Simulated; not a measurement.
# Rb2CdPtC6N6: from a guess to a relaxed structure, part 3 of 3

Aim: relax a trial structure of Rb2CdPtC6N6 and see where it ends.

DFT PBE, scalar-relativistic, plane waves, PAW. The steps go on from the part before.

**5. Final relaxation**

The end of the coarse run is made exact in the group found at a tolerance of 0.06 Å and reduced to its primitive cell.

File input.yaml:

```yaml
crystal:
  lattice:
    - [0.0, 5.7907656433, 5.7907656433]
    - [5.7907656433, 0.0, 5.7907656433]
    - [5.7907656433, 5.7907656433, 0.0]
  atoms:
    - { symbol: Rb, position: [0.25, 0.25, 0.25] }
    - { symbol: Rb, position: [0.75, 0.75, 0.75] }
    - { symbol: Cd, position: [0.0, 0.0, 0.0] }
    - { symbol: Pt, position: [0.5, 0.5, 0.5], spin: 1.35 }
    - { symbol: C, position: [0.7918423407, 0.2081576593, 0.2081576593] }
    - { symbol: C, position: [0.2081576593, 0.7918423407, 0.2081576593] }
    - { symbol: C, position: [0.2081576593, 0.2081576593, 0.7918423407] }
    - { symbol: C, position: [0.2081576593, 0.7918423407, 0.7918423407] }
    - { symbol: C, position: [0.7918423407, 0.2081576593, 0.7918423407] }
    - { symbol: C, position: [0.7918423407, 0.7918423407, 0.2081576593] }
    - { symbol: "N", position: [0.690669095, 0.309330905, 0.309330905] }
    - { symbol: "N", position: [0.309330905, 0.690669095, 0.309330905] }
    - { symbol: "N", position: [0.309330905, 0.309330905, 0.690669095] }
    - { symbol: "N", position: [0.309330905, 0.690669095, 0.690669095] }
    - { symbol: "N", position: [0.690669095, 0.309330905, 0.690669095] }
    - { symbol: "N", position: [0.690669095, 0.690669095, 0.309330905] }
basis:
  ecutwfc: 420
kpoints:
  mp_grid: { grid: [4, 4, 4] }
hamiltonian:
  xc: pbe
scf:
  occupations: { method: gaussian, width: 0.02 }
output:
  forces: true
  stress: true
  eigenvalues: true
  populations: true
magnetization:
  spin_polarized: true
relax:
  adjacent_minimum: "off"
  f_tol: 0.01
  max_steps: 80
  cell: { stress_tol: 0.05 }
```

On the command line:

```sh
> dft run input.yaml --threads 1 --pin off --max-ram 2560MiB --backend cpu --events-out ev --progress --plain --runs-dir out
```

Log:

```text
Warning: RAYON_NUM_THREADS=1 ignored (pool sized by the plan → 1); use --threads N
[... 12 set-up lines as earlier in the session ...]
Crystal: 16 atoms, lattice volume = 388.363 Å³
Basis set: ecut = 420 eV, 7631 PW (Γ), exchange–correlation on 120×120×120 points (8 copies of the dense FFT grid, shifted against one another)
Bands: 72, of which v1, the nominal top of the filled ones, is band 55 counted from 1 (54 counted from 0)
[... 1 set-up line as earlier in the session ...]
Space group: Fm-3m (ITA 225), of the structure as read, at distance tolerance 7.3e-5 Å
Magnetic group: BNS 225.116 (UNI 1618), of the structure as read, at distance tolerance 7.3e-5 Å
k-points: 8 of 64
[... 11 set-up lines as earlier in the session ...]
Initial density: superposition of atomic densities (chi_scale 0.1, normalization cell, long waves kept (reshape's long-wave potential 0.17 eV rms))
Starting moments: Σ|m| = 1.35 μB on 1 of 16 sites
[... 2 set-up lines as earlier in the session ...]
SCF iter   1: F=—  HF=-31118.619984 eV  |F-HF|=—  |Δ(HF+E_count)|=         —  Δρ=6.45e-2 (↑6.45e-2 ↓5.83e-2)  dr2=1.38e2  dr2_m=1.09e-1  M=0.259 μB ∫|m|=0.879 μB  β_m=0.30  ethr=3.10e-3  ⟨swp⟩=8.2  Hψ=5527  notcnv=0
Mixer restart at iter 1: flushing history
preconditioner: auto → Resta (q_TF=auto, 2.211 Å⁻¹)  ε∞=3.3  [insulator: Δε(μ)=0.029 eV  Ē_g=10.901 eV  σ=0.020 eV  W_gap=0.67  n_scr=64 (ndim 8)  ℏωp=16.6 eV  f_vac=0.121  D(μ)=7.14/eV (n_scr^D=50)  ε∞_Penn≈3.3]
spin=Collinear: Resta preconditioning applied to the charge; magnetization (m = ρ↑ − ρ↓) channel mixes plain (no charge-response kernel on spin).
SCF iter   2: F=—  HF=-31117.731456 eV  |F-HF|=—  |Δ(HF+E_count)|=   8.89e-1  Δρ=3.06e-2 (↑3.06e-2 ↓2.63e-2)  dr2=7.74e0  dr2_m=6.20e-1  M=1.878 μB ∫|m|=1.879 μB  β_m=0.31  ethr=3.10e-3  ⟨swp⟩=4.0  Hψ=2987  notcnv=0  defer=154
preconditioner: auto → none  [metal: Δε(μ)=0.026 eV  Ē_g=10.335 eV  σ=0.020 eV  W_gap=0.49  n_scr=64 (ndim 8)  ℏωp=16.6 eV  f_vac=0.155  D(μ)=7.31/eV (n_scr^D=50)]
SCF iter   3: F=—  HF=-31115.866270 eV  |F-HF|=—  |Δ(HF+E_count)|=    1.87e0  Δρ=1.79e-2 (↑1.79e-2 ↓1.61e-2)  dr2=1.88e0  dr2_m=3.67e-1  M=2.000 μB ∫|m|=2.006 μB  β_m=0.44  ethr=3.10e-3  ⟨swp⟩=2.1  Hψ=2171  notcnv=0  defer=150
SCF iter   4: F=—  HF=-31115.906051 eV  |F-HF|=—  |Δ(HF+E_count)|=   3.98e-2  Δρ=7.79e-3 (↑7.79e-3 ↓7.44e-3)  dr2=6.91e-1  dr2_m=5.61e-2  M=2.000 μB ∫|m|=2.078 μB  β_m=0.40  ethr=1.71e-3  ⟨swp⟩=2.9  Hψ=2318  notcnv=0  defer=154
SCF iter   5: F=—  HF=-31115.831381 eV  |F-HF|=—  |Δ(HF+E_count)|=   7.47e-2  Δρ=3.54e-3 (↑3.17e-3 ↓3.54e-3)  dr2=4.38e-2  dr2_m=1.87e-2  M=2.000 μB ∫|m|=2.111 μB  β_m=0.46  ethr=6.28e-4  ⟨swp⟩=2.0  Hψ=1990  notcnv=0  defer=154
SCF iter   6: F=—  HF=-31115.867961 eV  |F-HF|=—  |Δ(HF+E_count)|=         —  Δρ=1.02e-3 (↑1.02e-3 ↓8.83e-4)  dr2=3.79e-3  dr2_m=2.45e-3  M=2.000 μB ∫|m|=2.167 μB  β_m=0.46  ethr=3.98e-5  ⟨swp⟩=3.5  Hψ=2159  notcnv=0  defer=154
Mixer restart at iter 6: flushing history
SCF iter   7: F=—  HF=-31115.869894 eV  |F-HF|=—  |Δ(HF+E_count)|=   1.93e-3  Δρ=7.65e-4 (↑4.46e-4 ↓7.65e-4)  dr2=2.30e-3  dr2_m=9.69e-4  M=2.000 μB ∫|m|=2.183 μB  β_m=0.49  ethr=3.45e-6  ⟨swp⟩=2.1  Hψ=1814  notcnv=0  defer=154
SCF iter   8: F=—  HF=-31115.870379 eV  |F-HF|=—  |Δ(HF+E_count)|=   4.85e-4  Δρ=6.30e-4 (↑6.30e-4 ↓2.48e-4)  dr2=3.73e-3  dr2_m=3.89e-4  M=2.000 μB ∫|m|=2.193 μB  β_m=0.41  ethr=2.09e-6  ⟨swp⟩=2.0  Hψ=1928  notcnv=0  defer=154
SCF iter   9: F=—  HF=-31115.870234 eV  |F-HF|=—  |Δ(HF+E_count)|=   1.45e-4  Δρ=2.30e-4 (↑1.46e-4 ↓2.30e-4)  dr2=1.27e-4  dr2_m=1.08e-4  M=2.000 μB ∫|m|=2.204 μB  β_m=0.41  ethr=2.09e-6  ⟨swp⟩=2.0  Hψ=1776  notcnv=0  defer=154
SCF iter  10: F=—  HF=-31115.870317 eV  |F-HF|=—  |Δ(HF+E_count)|=   8.32e-5  Δρ=1.02e-4 (↑1.02e-4 ↓7.51e-5)  dr2=7.13e-6  dr2_m=2.62e-5  M=2.000 μB ∫|m|=2.213 μB  β_m=0.53  ethr=1.16e-7  ⟨swp⟩=2.0  Hψ=2073  notcnv=0  defer=154
SCF iter  11: F=—  HF=-31115.870312 eV  |F-HF|=—  |Δ(HF+E_count)|=   4.77e-6  Δρ=5.66e-5 (↑4.21e-5 ↓5.66e-5)  dr2=6.43e-6  dr2_m=7.61e-6  M=2.000 μB ∫|m|=2.219 μB  β_m=0.56  ethr=6.48e-9  ⟨swp⟩=2.5  Hψ=2104  notcnv=0  defer=154
SCF iter  12: F=—  HF=-31115.870317 eV  |F-HF|=—  |Δ(HF+E_count)|=   5.46e-6  Δρ=1.77e-5 (↑1.45e-5 ↓1.77e-5)  dr2=3.19e-7  dr2_m=8.61e-7  M=2.000 μB ∫|m|=2.223 μB  β_m=0.65  ethr=5.84e-9  ⟨swp⟩=2.0  Hψ=2011  notcnv=0  defer=154
SCF iter  13: F=—  HF=-31115.870319 eV  |F-HF|=—  |Δ(HF+E_count)|=   1.12e-6  Δρ=3.28e-6 (↑3.24e-6 ↓3.28e-6)  dr2=1.09e-8  dr2_m=3.51e-8  M=2.000 μB ∫|m|=2.225 μB  β_m=0.79  ethr=2.90e-10  ⟨swp⟩=2.8  Hψ=2296  notcnv=0  defer=154
SCF iter  14: F=-31115.870319 eV  HF=-31115.870319 eV  |F-HF|=3.01e-9  |Δ(HF+E_count)|=   5.16e-8  Δρ=1.08e-6 (↑5.63e-7 ↓1.08e-6)  dr2=5.81e-9  dr2_m=1.52e-9  M=2.000 μB ∫|m|=2.225 μB  ethr=9.91e-12  ⟨swp⟩=12.8  Hψ=6122  notcnv=0
SCF 1 converged in 14 iterations: F = -31115.870319 eV  dr2 = 5.81e-9
relax step   1: F+E_penalty+E_count = -31115.87031866 eV  Δ(F+E_penalty+E_count) = +0.000e0 eV  max|allowed force component| = 7.596e-3 eV/Å  Δτ_max = 0.0000 Å  P = +0.049 GPa  Ω = 388.363 Å³  (14 SCF iters, dr2 threshold 1.00e-7 eV, accepted)
Initial density: handed on by an earlier stage of this run
Starting moments: Σ|m| = 1.35 μB on 1 of 16 sites; this step starts from the density that it was given
Initial wavefunctions: pseudopotential atomic-orbital guess (no wavefunctions were taken with the density)
iter 1 solved again at ethr=6.71e-8 eV; its pass at ethr=3.10e-3 eV (dr2=7.38e-5 eV) is discarded
SCF iter   1: F=—  HF=-31115.870417 eV  |F-HF|=—  |Δ(HF+E_count)|=         —  Δρ=1.15e-6 (↑5.10e-7 ↓1.15e-6)  dr2=6.29e-9  dr2_m=1.46e-9  M=2.000 μB ∫|m|=2.225 μB  β_m=0.65  ethr=6.71e-8  ⟨swp⟩=4.5  Hψ=9332  notcnv=0
eigensolver tolerance schedule: the retry pair's looser diagonalisation over-reported the residual by 11740.69 of it (diagonalisation noise at 0.34 of the residual, at the tolerance the schedule requests for it); recorded, not acted on — ethr = c·dr2/N_el stays at c = 1.0e-1
preconditioner: auto → Resta (q_TF=auto, 2.211 Å⁻¹)  ε∞=3.4  [insulator: Δε(μ)=0.972 eV  Ē_g=11.563 eV  σ=0.020 eV  W_gap=1.00  n_scr=64 (ndim 8)  ℏωp=17.9 eV  f_vac=0.298  D(μ)=0.00/eV (n_scr^D=0)  ε∞_Penn≈3.4]
spin=Collinear: Resta preconditioning applied to the charge; magnetization (m = ρ↑ − ρ↓) channel mixes plain (no charge-response kernel on spin).
SCF iter   2: F=—  HF=-31115.870319 eV  |F-HF|=—  |Δ(HF+E_count)|=   9.85e-5  Δρ=4.65e-7 (↑4.10e-7 ↓4.65e-7)  dr2=9.70e-10  dr2_m=4.44e-10  M=2.000 μB ∫|m|=2.225 μB  β_m=0.52  ethr=5.71e-12  ⟨swp⟩=3.6  Hψ=2964  notcnv=0
SCF iter   3: F=—  HF=-31115.870319 eV  |F-HF|=—  |Δ(HF+E_count)|=  1.96e-10  Δρ=3.08e-7 (↑3.08e-7 ↓1.92e-7)  dr2=3.73e-10  dr2_m=1.80e-10  M=2.000 μB ∫|m|=2.225 μB  β_m=0.54  ethr=1.00e-12  ⟨swp⟩=2.0  Hψ=1844  notcnv=0
SCF iter   4: F=-31115.870319 eV  HF=-31115.870319 eV  |F-HF|=5.09e-11  |Δ(HF+E_count)|=  9.46e-11  Δρ=1.34e-7 (↑1.19e-7 ↓1.34e-7)  dr2=2.89e-11  dr2_m=4.93e-11  M=2.000 μB ∫|m|=2.225 μB  ethr=1.00e-12  ⟨swp⟩=6.0  Hψ=4663  notcnv=0
SCF 2 converged in 4 iterations: F = -31115.870319 eV  dr2 = 2.89e-11
relax step   2: F+E_penalty+E_count = -31115.87031866 eV  Δ(F+E_penalty+E_count) = -2.838e-9 eV  max|allowed force component| = 7.691e-3 eV/Å  Δτ_max = 0.0000 Å  P = +0.049 GPa  Ω = 388.363 Å³  stress off target by 4.90e-2 GPa  SCF on the basis re-selected at this cell (its energy is not comparable with the rows above)  (4 SCF iters)
basis re-selected at this cell: Δ(F+E_penalty+E_count) = -2.838e-9 eV, ΔP = +0.000 GPa vs the last step (what re-selecting the basis moved, of the pressure what is left beyond the Pulay correction that the steps carried, after the strain that the cell walked since its last selection, with what the two solves' SCF thresholds leave and, on support functions, any second-order correction that the steps lacked; it is no measure of the basis error at this ecutwfc). This SCF's stress stands 4.90e-2 GPa from its target on what of the cell is left free (relax.cell.stress_tol is 5.00e-2 GPa) and its largest allowed force component is 7.69e-3 eV/Å (relax.f_tol is 1.00e-2 eV/Å): within both
SCF converged after 4 iterations
Magnetization: 2.0000 μB (56.0000 up, 54.0000 down)
Absolute magnetization: 2.2283 μB (∫|ρ↑−ρ↓|, with the PAW one-centre terms)
Spin contamination: 0.0047 ħ² per cell (⟨S²⟩ above its minimum at these occupations)
Per-site moments (μB) at R_I (Å): [(-6.657867707208247e-5, 1.7008470473723274), (-6.657867707201952e-5, 1.7008470473723267), (0.007484843176443892, 0.9944485830379539), (1.228612121167037, 0.9108990367662105), (0.004699307028225915, 0.48334320805708514), (0.0046993070282259145, 0.48334320805708514), (0.004699307028225898, 0.48334320805708497), (0.004699307028225928, 0.4833432080570855), (0.004699307028225891, 0.4833432080570855), (0.004699307028225919, 0.48334320805708625), (0.05085150568907183, 0.48334320805708514), (0.050851505689071826, 0.48334320805708514), (0.050851505689071715, 0.48334320805708497), (0.050851505689072075, 0.4833432080570855), (0.05085150568907204, 0.4833432080570855), (0.05085150568907213, 0.48334320805708625)]
Free energy (F): -31115.870319 eV
Harris-Foulkes:  -31115.870319 eV  (|F-HF|=5.09e-11)
Internal energy: -31115.870319 eV  (E = F + TS)
E sigma→0 (E₀):  -31115.870319 eV
Fermi energy:    3.982375 eV
--- Per-component energies (eV) ---
  E_band       = -1576.100388
  E_kinetic    = 2798.136295
  E_local      = -14042.405920  (includes V_loc(G=0)·N_el)
  E_nonlocal   = 1038.164749
  E_hartree    = 5633.915352
  E_xc         = -1325.472119
  E_vxc        = -1580.877219  (∫ρ·V_xc dr)
  E_paw        = -20132.726985  (= ΣΔE_a)
  E_vpaw       = -1056.949741  (= ΣTr[D̂ρ^β])
  E_aug_tail   = 0.000780  (compensation charges beyond the density's cutoff)
  E_ewald      = -5085.482472
  E_smearing   = -0.000000  (= −TS)
  E_closure    = -0.000000  (closes the sum)
  Σ components = -31115.870319   (vs F -31115.870319, Δ=0.00e0)
--- Forces (eV/Å), atoms counted from 1 ---
  atom   1  Rb    -0.00000000    -0.00000000     0.00000000
  atom   2  Rb     0.00000000     0.00000000    -0.00000000
  atom   3  Cd    -0.00000000    -0.00000000    -0.00000000
  atom   4  Pt     0.00000000    -0.00000000    -0.00000000
  atom   5  C     -0.00534960    -0.00000000     0.00000000
  atom   6  C      0.00000000    -0.00534960    -0.00000000
  atom   7  C      0.00000000     0.00000000    -0.00534960
  atom   8  C      0.00534960     0.00000000     0.00000000
  atom   9  C     -0.00000000     0.00534960     0.00000000
  atom  10  C      0.00000000    -0.00000000     0.00534960
  atom  11  N      0.00769120    -0.00000000    -0.00000000
  atom  12  N      0.00000000     0.00769120    -0.00000000
  atom  13  N      0.00000000     0.00000000     0.00769120
  atom  14  N     -0.00769120     0.00000000     0.00000000
  atom  15  N     -0.00000000    -0.00769120     0.00000000
  atom  16  N      0.00000000    -0.00000000    -0.00769120
  max |Σ_I F_I| component: 2.02e-18 eV/Å
--- Stress (GPa, compression-positive) ---
        0.048996      -0.000000       0.000000
       -0.000000       0.048996       0.000000
       -0.000000      -0.000000       0.048996
  P = ⅓ Tr σ = 0.0490 GPa (0.490 kbar)
--- Band table (eV; the first three rows and the last of 16) ---
  k-point 0 ↑: bands = ["-98.5806", "-95.8175", "-59.6649", "-59.6649", "-59.6649", "-50.1448", "-50.1448", "-50.1448", "-25.2106", "-25.2102", "-15.3406", "-15.1959", "-15.1959", "-15.1959", "-15.1819", "-15.1819", "-9.2519", "-9.2519", "-9.2519", "-9.2441", "-9.2441", "-9.2441", "-6.0984", "-5.5375", "-5.5375", "-4.7336", "-4.7336", "-4.6226", "-4.6226", "-4.6226", "-4.2630", "-4.2630", "-4.2630", "-3.4584", "-2.2506", "-2.2506", "-2.2506", "-1.4213", "-1.4213", "-1.4213", "-1.2835", "-1.2835", "-1.2835", "-1.1047", "-1.1047", "-1.1047", "-0.9606", "-0.9606", "-0.9606", "0.4012", "0.4012", "0.5997", "0.5997", "0.5997", "3.4825", "3.4825", "5.0338", "6.1459", "6.1459", "6.1459", "6.1793", "6.1793", "6.1793", "6.7944", "7.1827", "7.1827", "7.1827", "7.3493", "7.3493", "7.9155", "8.2232", "8.2232"]
  k-point 1 ↑: bands = ["-98.5806", "-95.8175", "-59.6649", "-59.6649", "-59.6649", "-50.1448", "-50.1448", "-50.1448", "-25.2106", "-25.2103", "-15.3333", "-15.2040", "-15.1940", "-15.1940", "-15.1840", "-15.1840", "-9.2504", "-9.2504", "-9.2493", "-9.2448", "-9.2448", "-9.2438", "-6.0243", "-5.4773", "-5.4773", "-4.9629", "-4.9629", "-4.6274", "-4.6214", "-4.6214", "-4.5838", "-4.0125", "-4.0125", "-3.0808", "-2.2840", "-2.2393", "-2.2393", "-1.5209", "-1.5209", "-1.4342", "-1.3607", "-1.3607", "-1.2783", "-1.2783", "-1.2504", "-1.2468", "-1.0022", "-0.9060", "-0.9060", "0.6329", "0.6329", "0.6420", "0.6529", "0.6529", "3.3982", "3.3982", "5.3147", "5.9077", "6.0611", "6.0611", "6.2774", "6.3813", "6.3813", "6.9365", "7.1201", "7.1201", "7.3115", "7.5896", "7.5896", "7.8914", "7.8914", "8.0550"]
  k-point 2 ↑: bands = ["-98.5806", "-95.8175", "-59.6649", "-59.6649", "-59.6649", "-50.1448", "-50.1448", "-50.1448", "-25.2104", "-25.2104", "-15.3250", "-15.2132", "-15.1903", "-15.1903", "-15.1877", "-15.1877", "-9.2473", "-9.2473", "-9.2470", "-9.2470", "-9.2454", "-9.2448", "-5.9316", "-5.3592", "-5.3592", "-5.1819", "-5.1819", "-4.8416", "-4.6201", "-4.6201", "-4.6197", "-3.8159", "-3.8159", "-2.7334", "-2.3544", "-2.2390", "-2.2390", "-1.7018", "-1.7018", "-1.4443", "-1.4415", "-1.4415", "-1.4236", "-1.2631", "-1.2631", "-1.1894", "-1.0647", "-0.9283", "-0.9283", "0.6825", "0.6860", "0.6860", "0.8633", "0.8633", "3.3042", "3.3042", "5.6943", "5.9278", "6.0136", "6.0136", "6.1308", "6.6091", "6.6091", "6.8344", "7.1912", "7.1912", "7.4072", "7.4072", "7.5235", "7.8615", "8.0004", "8.0004"]
  k-point 7 ↓: bands = ["-98.5770", "-94.9813", "-59.6611", "-59.6611", "-59.6611", "-49.1249", "-49.1249", "-49.1249", "-25.2105", "-25.2105", "-15.2241", "-15.1134", "-15.1028", "-15.1028", "-15.0901", "-15.0875", "-9.2499", "-9.2493", "-9.2464", "-9.2464", "-9.2418", "-9.2418", "-5.8323", "-5.3616", "-5.1290", "-4.9870", "-4.6156", "-4.6156", "-4.6132", "-4.5117", "-4.0395", "-4.0395", "-3.8824", "-2.8636", "-2.1237", "-2.1237", "-1.9759", "-1.7395", "-1.7007", "-1.7007", "-1.2959", "-1.2803", "-1.2803", "-1.1245", "-1.0360", "-1.0360", "-0.9533", "-0.5847", "-0.5847", "0.5962", "0.7958", "1.1178", "1.1178", "1.1968", "4.5311", "4.6192", "5.8955", "5.8955", "6.4298", "6.4302", "6.4302", "6.5058", "6.7160", "6.7160", "6.8299", "7.2017", "7.2017", "7.2020", "7.6815", "7.8554", "7.8554", "7.8679"]
--- Relaxed structure (1 steps of the walk, 1 accepted, 1 SCFs on fresh bases) ---
  F+E_penalty+E_count = -31115.87031866 eV   max|allowed force component| = 7.691e-3 eV/Å   (the final SCF, on the basis selected at the relaxed cell)
  cell:  # Å, volume = 388.3631 Å³
    - [0.0, 5.7907656433, 5.7907656433]
    - [5.7907656433, 0.0, 5.7907656433]
    - [5.7907656433, 5.7907656433, 0.0]
  atoms:
    - { symbol: Rb, position: [0.24999999999999997, 0.24999999999999997, 0.24999999999999997] }
    - { symbol: Rb, position: [0.75, 0.75, 0.75] }
    - { symbol: Cd, position: [0.0, 0.0, 0.0] }
    - { symbol: Pt, position: [0.49999999999999994, 0.49999999999999994, 0.49999999999999994] }
    - { symbol: C, position: [0.7918423406999999, 0.20815765930000002, 0.20815765930000002] }
    - { symbol: C, position: [0.20815765930000002, 0.7918423406999999, 0.20815765930000002] }
    - { symbol: C, position: [0.2081576593, 0.2081576593, 0.7918423406999999] }
    - { symbol: C, position: [0.20815765929999985, 0.7918423407, 0.7918423406999999] }
    - { symbol: C, position: [0.7918423407, 0.20815765929999985, 0.7918423406999999] }
    - { symbol: C, position: [0.7918423407, 0.7918423407, 0.20815765929999985] }
    - { symbol: N, position: [0.690669095, 0.30933090499999993, 0.309330905] }
    - { symbol: N, position: [0.30933090499999993, 0.690669095, 0.309330905] }
    - { symbol: N, position: [0.30933090499999993, 0.30933090499999993, 0.690669095] }
    - { symbol: N, position: [0.30933090500000004, 0.6906690949999998, 0.6906690949999998] }
    - { symbol: N, position: [0.6906690949999998, 0.30933090500000004, 0.6906690949999998] }
    - { symbol: N, position: [0.6906690949999998, 0.6906690949999998, 0.30933090500000004] }
--- Löwdin populations: 16 sites ---
  site symbol       q [e]    m [muB]
     0     Rb      8.1347    -0.0009
     1     Rb      8.1347    -0.0009
     2     Cd     18.5550     0.0112
     3     Pt     17.0004     1.2524
     4      C      4.2833    -0.0144
     5      C      4.2833    -0.0144
     6      C      4.2833    -0.0144
     7      C      4.2833    -0.0144
     8      C      4.2833    -0.0144
     9      C      4.2833    -0.0144
    10      N      5.2789     0.1254
    11      N      5.2789     0.1254
    12      N      5.2789     0.1254
    13      N      5.2789     0.1254
    14      N      5.2789     0.1254
    15      N      5.2789     0.1254
  spilling = 0.007294 (of n_electrons = 110.000000)
```

Run time: 24 s. Hardware: 1 thread of AMD EPYC 9R45 (Zen 5), shared host; peak memory 1 GiB.

Step by step:

| step | E - E(step 1) (eV/cell) | largest force component (eV/Å) | pressure (GPa) | volume (Å³) |
| --- | --- | --- | --- | --- |
| 1 | 0.0000 | 0.0076 | 0.05 | 388.36 |
| 2 | 0.0000 | 0.0077 | 0.05 | 388.36 |

Step 1 is the start. Step 2 repeats the geometry before it on a plane-wave basis chosen anew for that cell, so its energy need not be comparable with the rows above.

|  | before | after | change |
| --- | --- | --- | --- |
| a (Å) | 8.189 | 8.189 | 0.0 % |
| b (Å) | 8.189 | 8.189 | 0.0 % |
| c (Å) | 8.189 | 8.189 | 0.0 % |
| volume (Å³/atom) | 24.27 | 24.27 | 0.0 % |
| shortest distance (Å) | 1.172 | 1.172 | 0.0 % |
| space group (0.01 Å) | Fm-3m | Fm-3m | same |

Forces and stress were held to the start's 48 operations: a distortion of lower symmetry was not tested.

Site by site:

```tsv
atom	moment in the atom's sphere (μB)	Löwdin electrons
Rb1	0.00	8.13
Rb2	0.00	8.13
Cd3	0.01	18.55
Pt4	1.23	17.00
C5	0.00	4.28
C6	0.00	4.28
C7	0.00	4.28
C8	0.00	4.28
C9	0.00	4.28
C10	0.00	4.28
N11	0.05	5.28
N12	0.05	5.28
N13	0.05	5.28
N14	0.05	5.28
N15	0.05	5.28
N16	0.05	5.28
```

The Löwdin counts miss 0.80 of the 110 electrons, which the atomic orbitals do not span, so they are no charges.

**6. Outcome**

The summary covers parts 1 to 3. Changes of volume or cell count from the first structure of part 1.

| quantity | value |
| --- | --- |
| symmetry at the end (tolerance 0.02 Å) | space group Fm-3m (No. 225) |
| conventional cell | a = 11.582 Å, b = 11.582 Å, c = 11.582 Å, α = 90.00°, β = 90.00°, γ = 90.00° |
| volume | 24.27 Å³/atom |
| energy over the elements (uncorrected; H, N, O, F and Cl as molecules) | +0.38 eV/atom |
| gap on the mesh | 0.97 eV |
| total moment | 2.00 μB/cell |

What this shows: The space group Fm-3m (No. 225) is kept, and the volume per atom grows by 39.8 % from the first guess. The formation energy is positive, so the separate elements lie lower. No finished test with a distortion of lower symmetry is shown, so the end may be a saddle point. These runs have no spin-orbit coupling; with Pt it would split and shift bands. Other magnetic orders were not searched.
